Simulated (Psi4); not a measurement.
# One shape, several levels: SnH4O (SMILES [H][Sn]([H])([H])[OH])

Wanted: a comparison of 3 runs (HF/def2-TZVP, MP2/def2-TZVP, CCSD/def2-TZVP) of SnH4O. 

The calculation is run with Psi4 1.11.

4 further runs of the same task are left out: 4 that didn't finish.

## (1) The structure to begin with

SnH4O has 6 atoms, charge 0, and is taken as a singlet. SMILES: `[H][Sn]([H])([H])[OH]`. The shape comes from GFN2-xTB, which is rough for such elements, and wasn't checked as a minimum.

Bond lengths: Sn1–O2 1.938 Å, O2–H3 0.954 Å, Sn1–H4 1.666 Å, Sn1–H5 1.667 Å, Sn1–H6 1.644 Å. Angles: Sn1–O2–H3 118.3°, O2–Sn1–H4 108.6°, O2–Sn1–H5 108.5°, O2–Sn1–H6 100.8°, H4–Sn1–H5 111.0°, H4–Sn1–H6 113.6°, H5–Sn1–H6 113.7°.

## (2) Energy and gradient at HF/def2-TZVP (core potential) (run 1)

Input file h4osn.xyz:

```xyz
6
H4OSn
Sn    -0.060220    -0.114290    -0.493920
O     -0.069620    -0.117330     1.444490
H      0.329190     0.619730     1.899900
H      1.521950    -0.114420    -1.016810
H     -0.865380     1.244450    -1.025730
H     -0.855920    -1.518130    -0.807930
```

Input file job.py:

```python
import psi4

psi4.set_memory('1600 MB')
psi4.set_num_threads(1)
psi4.core.set_output_file('h4osn.out', False)

with open('h4osn.xyz') as f:
    atoms = ''.join(f.readlines()[2:])
mol = psi4.geometry('0 1\n' + atoms + 'symmetry c1')

psi4.set_options({
    'reference': 'rhf',
    'puream': True,
    'e_convergence': 1e-09,
    'd_convergence': 1e-08,
    'scf_type': 'pk',
})

energy_value, wavefunction = psi4.gradient("hf/def2-TZVP", return_wfn=True)
psi4.oeprop(wavefunction, "LOWDIN_CHARGES", "QUADRUPOLE", "WIBERG_LOWDIN_INDICES")
print('gradient / Eh bohr^-1')
print(energy_value.np.round(6))
print(f'energy = {wavefunction.energy():.10f} Eh')
```

Launch:

```
$ python job.py
```

h4osn.out:

```text
[...]
    !!!  WARNING: ECP capability is in beta. Please check occupations closely.  !!!
[...]
  Running in c1 symmetry.
[...]
  Nuclear repulsion =   83.600143485588603
[...]
  Multiplicity = 1
[...]
  Nalpha       = 17
  Nbeta        = 17
[...]
    Number of basis functions: 105
[...]
 WARNING: Atomic UHF is not converging! Try casting from a smaller basis or call Rob at CCMST.
   -------------------------
[...]
   @RHF iter   1:  -290.41650796540495   -1.88731e+00   5.96994e-03 ADIIS/DIIS
[...]
   @RHF iter  11:  -290.56264112034734   -2.42153e-11   8.33859e-09 DIIS
[...]
    Orbital Energies [Eh]
    ---------------------
    Doubly Occupied:
       1A    -20.527801     2A     -5.865350     3A     -4.055942
       4A     -4.054942     5A     -4.054915     6A     -1.359955
       7A     -1.326548     8A     -1.326422     9A     -1.319564
      10A     -1.319022    11A     -1.256561    12A     -0.706561
      13A     -0.608731    14A     -0.505837    15A     -0.492872
      16A     -0.453947    17A     -0.437779
[...]
  @RHF Final Energy:  -290.56264112034734
   => Energetics <=
    Nuclear Repulsion Energy =             83.6001434855886032
    One-Electron Energy =                -648.9800671926126370
    Two-Electron Energy =                 274.8172825866767539
    Total Energy =                       -290.5626411203473367
[...]
  -Total Gradient:
     Atom            X                  Y                   Z
    ------   -----------------  -----------------  -----------------
       1       -0.001405665348    -0.002512602972    -0.008266447143
       2       -0.007912276343    -0.014634095929    -0.013744550799
       3        0.006679379111     0.012385303106     0.006667092391
       4       -0.012381784870    -0.000092855416     0.004449128228
       5        0.006229340745    -0.010599950694     0.004515265426
       6        0.008791006705     0.015454201905     0.006379511897
[...]
 Multipole Moments:
 ------------------------------------------------------------------------------------
     Multipole            Electronic (a.u.)      Nuclear  (a.u.)        Total (a.u.)
 ------------------------------------------------------------------------------------
 L = 1.  Multiply by 2.5417464519 to convert [e a0] to [Debye]
 Dipole X            :         -0.1988858            0.4559340            0.2570481
 Dipole Y            :         -0.4889057            0.9592478            0.4703421
 Dipole Z            :        -17.0544899           16.5309326           -0.5235573
 Magnitude           :                                                    0.7492714
 L = 2.  Multiply by 1.3450342976 to convert [e a0^2] to [Debye ang]
 Quadrupole XX       :        -38.9444422           14.0563309          -24.8881113
 Quadrupole XY       :         -0.4987073            1.0953053            0.5965981
[...]
```

Standard output:

```text
Memory set to   1.490 GiB by Python driver.
  Threads set to 1 by Python driver.
gradient / Eh bohr^-1
[[-1.4060e-03 -2.5130e-03 -8.2660e-03]
 [-7.9120e-03 -1.4634e-02 -1.3745e-02]
 [ 6.6790e-03  1.2385e-02  6.6670e-03]
 [-1.2382e-02 -9.3000e-05  4.4490e-03]
 [ 6.2290e-03 -1.0600e-02  4.5150e-03]
 [ 8.7910e-03  1.5454e-02  6.3800e-03]]
energy = -290.5626411203 Eh
```

It took 16 s on 1 thread of Intel Xeon Platinum 8259CL at 2.50GHz (Skylake/Cascade Lake), shared host; peak memory 0.43 GiB.

## (3) A single-point energy at MP2/def2-TZVP (core potential) (run 2)

Input file input.json:

```json
{
 "schema_name": "qcschema_input",
 "schema_version": 1,
 "molecule": {
  "schema_name": "qcschema_molecule",
  "schema_version": 2,
  "symbols": ["Sn", "O", "H", "H", "H", "H"],
  "geometry": [-0.11379931, -0.2159768, -0.93337353, -0.13156273, -0.22172157, 2.72969049, 0.62207894, 1.17111997, 3.59029066, 2.87606868, -0.21622246, -1.92149242, -1.63533119, 2.35166968, -1.93834878, -1.61745438, -2.86884992, -1.52676643],
  "molecular_charge": 0,
  "molecular_multiplicity": 1,
  "fix_symmetry": "c1",
  "fix_com": true,
  "fix_orientation": true
 },
 "driver": "energy",
 "model": {
  "method": "mp2",
  "basis": "def2-TZVP"
 },
 "keywords": {
  "reference": "rhf",
  "puream": true,
  "e_convergence": 1e-09,
  "d_convergence": 1e-08,
  "scf_type": "pk",
  "num_frozen_docc": 5,
  "mp2_type": "conv"
 }
}
```

Launch:

```
$ psi4 --qcschema input.json -n 1 --memory 1600MB
```

stdout:

```text
[...]
                   'protocols': {'error_correction': {'default_policy': True, 'policies': None},
                                 'native_files': 'none',
[...]
    !!!  WARNING: ECP capability is in beta. Please check occupations closely.  !!!
[...]
  Running in c1 symmetry.
[...]
  Nuclear repulsion =   83.600143490933547
[...]
  Multiplicity = 1
[...]
  Nalpha       = 17
  Nbeta        = 17
[...]
    Number of basis functions: 105
[...]
 WARNING: Atomic UHF is not converging! Try casting from a smaller basis or call Rob at CCMST.
   -------------------------
[...]
   @RHF iter   1:  -290.41167529395227   -1.85421e+00   6.06238e-03 ADIIS/DIIS
[...]
   @RHF iter  11:  -290.56264112032562   -1.90425e-11   7.27799e-09 DIIS
[...]
    Orbital Energies [Eh]
    ---------------------
    Doubly Occupied:
       1A    -20.527801     2A     -5.865350     3A     -4.055942
       4A     -4.054942     5A     -4.054915     6A     -1.359955
       7A     -1.326548     8A     -1.326422     9A     -1.319564
      10A     -1.319022    11A     -1.256561    12A     -0.706561
      13A     -0.608731    14A     -0.505837    15A     -0.492872
      16A     -0.453947    17A     -0.437779
[...]
  @RHF Final Energy:  -290.56264112032562
   => Energetics <=
    Nuclear Repulsion Energy =             83.6001434909335472
    One-Electron Energy =                -648.9800670838407086
    Two-Electron Energy =                 274.8172824725815531
    Total Energy =                       -290.5626411203256225
[...]
 Multipole Moments:
 ------------------------------------------------------------------------------------
     Multipole            Electronic (a.u.)      Nuclear  (a.u.)        Total (a.u.)
 ------------------------------------------------------------------------------------
 L = 1.  Multiply by 2.5417464519 to convert [e a0] to [Debye]
 Dipole X            :          3.5677729           -3.3107246            0.2570483
 Dipole Y            :          6.5578869           -6.0875449            0.4703420
 Dipole Z            :         -0.0305466           -0.4930107           -0.5235573
 Magnitude           :                                                    0.7492714
[...]
	SCS-MP2 Total Energy (a.u.)        :  -291.10613887672116
	SOS-MP2 Total Energy (a.u.)        :  -291.05160340030557
	SCSN-MP2 Total Energy (a.u.)       :  -290.85058843579969
[...]
	SOS-PI-MP2 Total Energy (a.u.)     :  -291.13309711363559
[...]
	MP2 Total Energy (a.u.)            :  -291.13371611622222
[...]
```

The result, in JSON:

```text
{
 "driver": "energy",
 "model": {
  "method": "mp2",
  "basis": "def2-TZVP"
 },
 "success": true,
 "return_result": -291.1337161162222,
 "properties": {
  "calcinfo_nbasis": 105,
  "calcinfo_nmo": 105,
  "calcinfo_nalpha": 17,
  "calcinfo_nbeta": 17,
  "calcinfo_natom": 6,
  "nuclear_repulsion_energy": 83.60014349093355,
  "return_energy": -291.1337161162222,
  "scf_one_electron_energy": -648.9800670838407,
  "scf_two_electron_energy": 274.81728247258155,
  "scf_dipole_moment": [0.25704832160456537, 0.47034202722075147, -0.5235572746043826],
  "scf_total_energy": -290.5626411203256,
  "scf_iterations": 11,
  "mp2_same_spin_correlation_energy": -0.16360642924663665,
  "mp2_opposite_spin_correlation_energy": -0.40746856664996023,
  "mp2_singles_energy": 0.0,
  "mp2_doubles_energy": -0.5710749958965968,
  "mp2_correlation_energy": -0.5710749958965948,
  "mp2_total_energy": -291.1337161162222
 }
}
```

Run time: 11 s. Hardware: 1 thread of Intel Xeon Platinum 8259CL at 2.50GHz (Skylake/Cascade Lake), shared host; peak memory 0.69 GiB.

## (4) A single-point energy at CCSD/def2-TZVP (core potential) (run 3)

Input file job.py:

```python
import psi4

psi4.set_memory('1600 MB')
psi4.set_num_threads(1)
psi4.set_output_file('output.dat', False)

geom = psi4.geometry("""
0 1
Sn    -0.060220    -0.114290    -0.493920
O     -0.069620    -0.117330     1.444490
H      0.329190     0.619730     1.899900
H      1.521950    -0.114420    -1.016810
H     -0.865380     1.244450    -1.025730
H     -0.855920    -1.518130    -0.807930
symmetry c1
""")

options = {'basis': 'def2-TZVP', 'puream': True, 'e_convergence': 1e-09, 'd_convergence': 1e-08, 'scf_type': 'pk', 'num_frozen_docc': 5}
psi4.set_options(options)

energy_value = psi4.energy('ccsd', molecule=geom)
print(f'ccsd energy: {energy_value:.10f} Eh')
for k, v in sorted(psi4.core.scalar_variables().items()):
    print(f'{k:45s} {v:18.10f}')
```

Launch:

```
$ python job.py
```

output.dat:

```text
[...]
    !!!  WARNING: ECP capability is in beta. Please check occupations closely.  !!!
[...]
  Running in c1 symmetry.
[...]
  Nuclear repulsion =   83.600143485588603
[...]
  Multiplicity = 1
[...]
  Nalpha       = 17
  Nbeta        = 17
[...]
    Number of basis functions: 105
[...]
 WARNING: Atomic UHF is not converging! Try casting from a smaller basis or call Rob at CCMST.
   -------------------------
[...]
   @RHF iter   1:  -290.41650796540495   -1.88731e+00   5.96994e-03 ADIIS/DIIS
[...]
   @RHF iter  11:  -290.56264112034734   -2.42153e-11   8.33859e-09 DIIS
[...]
    Orbital Energies [Eh]
    ---------------------
    Doubly Occupied:
       1A    -20.527801     2A     -5.865350     3A     -4.055942
       4A     -4.054942     5A     -4.054915     6A     -1.359955
       7A     -1.326548     8A     -1.326422     9A     -1.319564
      10A     -1.319022    11A     -1.256561    12A     -0.706561
      13A     -0.608731    14A     -0.505837    15A     -0.492872
      16A     -0.453947    17A     -0.437779
[...]
  @RHF Final Energy:  -290.56264112034734
   => Energetics <=
    Nuclear Repulsion Energy =             83.6001434855886032
    One-Electron Energy =                -648.9800671926126370
    Two-Electron Energy =                 274.8172825866767539
    Total Energy =                       -290.5626411203473367
[...]
 Multipole Moments:
 ------------------------------------------------------------------------------------
     Multipole            Electronic (a.u.)      Nuclear  (a.u.)        Total (a.u.)
 ------------------------------------------------------------------------------------
 L = 1.  Multiply by 2.5417464519 to convert [e a0] to [Debye]
 Dipole X            :         -0.1988858            0.4559340            0.2570481
 Dipole Y            :         -0.4889057            0.9592478            0.4703421
 Dipole Z            :        -17.0544899           16.5309326           -0.5235573
 Magnitude           :                                                    0.7492714
[...]
      * MP2 total energy                      = -291.133716117089136
[...]
      * CCSD total energy                     = -291.146157617005429
```

The script printed:

```text
Memory set to   1.490 GiB by Python driver.
  Threads set to 1 by Python driver.
ccsd energy: -291.1461576170 Eh
CC D1 DIAGNOSTIC                                    0.0362270602
CC D2 DIAGNOSTIC                                    0.1490562596
CC NEW D1 DIAGNOSTIC                                0.0362270602
CC T1 DIAGNOSTIC                                    0.0134886568
CCSD CORRELATION ENERGY                            -0.5835164967
CCSD DOUBLES ENERGY                                -0.5835164967
CCSD ITERATIONS                                    16.0000000000
CCSD OPPOSITE-SPIN CORRELATION ENERGY              -0.4336739702
CCSD SAME-SPIN CORRELATION ENERGY                  -0.1498425264
CCSD SINGLES ENERGY                                 0.0000000000
CCSD TOTAL ENERGY                                -291.1461576170
CURRENT CORRELATION ENERGY                         -0.5835164967
CURRENT ENERGY                                   -291.1461576170
CURRENT REFERENCE ENERGY                         -290.5626411203
DD SOLVATION ENERGY                                 0.0000000000
HF KINETIC ENERGY                                 160.0387970343
HF POTENTIAL ENERGY                              -450.6014381546
HF TOTAL ENERGY                                  -290.5626411203
HF VIRIAL RATIO                                     2.8155762634
MP2 CORRELATION ENERGY                             -0.5710749967
MP2 DOUBLES ENERGY                                 -0.5710749967
MP2 OPPOSITE-SPIN CORRELATION ENERGY               -0.4074685671
MP2 SAME-SPIN CORRELATION ENERGY                   -0.1636064296
MP2 SINGLES ENERGY                                 -0.0000000000
MP2 TOTAL ENERGY                                 -291.1337161171
NUCLEAR REPULSION ENERGY                           83.6001434856
ONE-ELECTRON ENERGY                              -648.9800671926
PCM POLARIZATION ENERGY                             0.0000000000
PE ENERGY                                           0.0000000000
SCF ITERATION ENERGY                             -290.5626411203
SCF ITERATIONS                                     11.0000000000
SCF TOTAL ENERGY                                 -290.5626411203
TWO-ELECTRON ENERGY                               274.8172825867
```

Wall time 47 s (1 thread of Intel Xeon Platinum 8259CL at 2.50GHz (Skylake/Cascade Lake), shared host); peak memory 1.1 GiB.

## (5) Overview of the runs

| run | level | task | frozen core orbitals | energy (Eh) | HOMO energy (eV) | LUMO energy (eV) | HOMO–LUMO gap (eV) | wall time |
| --- | --- | --- | --- | --- | --- | --- | --- | --- |
| 1 | HF/def2-TZVP (core potential) | gradient | 0 | -290.562641 | -11.91 | 1.97 | 13.88 | 16 s |
| 2 | MP2/def2-TZVP (core potential) | energy | 5 | -291.133716 | -11.91 | 1.97 | 13.88 | 11 s |
| 3 | CCSD/def2-TZVP (core potential) | energy | 5 | -291.146158 | -11.91 | 1.97 | 13.88 | 47 s |

## (6) Results

```
                                          quantity          value
                               run 3: total energy  -291.14616 Eh
        run 3: HOMO energy (Hartree–Fock orbitals)      -11.91 eV
        run 3: LUMO energy (Hartree–Fock orbitals)        1.97 eV
      run 3: HOMO–LUMO gap (Hartree–Fock orbitals)       13.88 eV
run 3: correlation energy (5 core orbitals frozen)     -583.5 mEh
                              run 3: T1 diagnostic          0.013
```

**Reading.** Below the HF energy at the same shape and in the same basis (def2-TZVP): MP2 -571.1 mEh; CCSD -583.5 mEh. All runs together took 74 s, the longest 47 s.
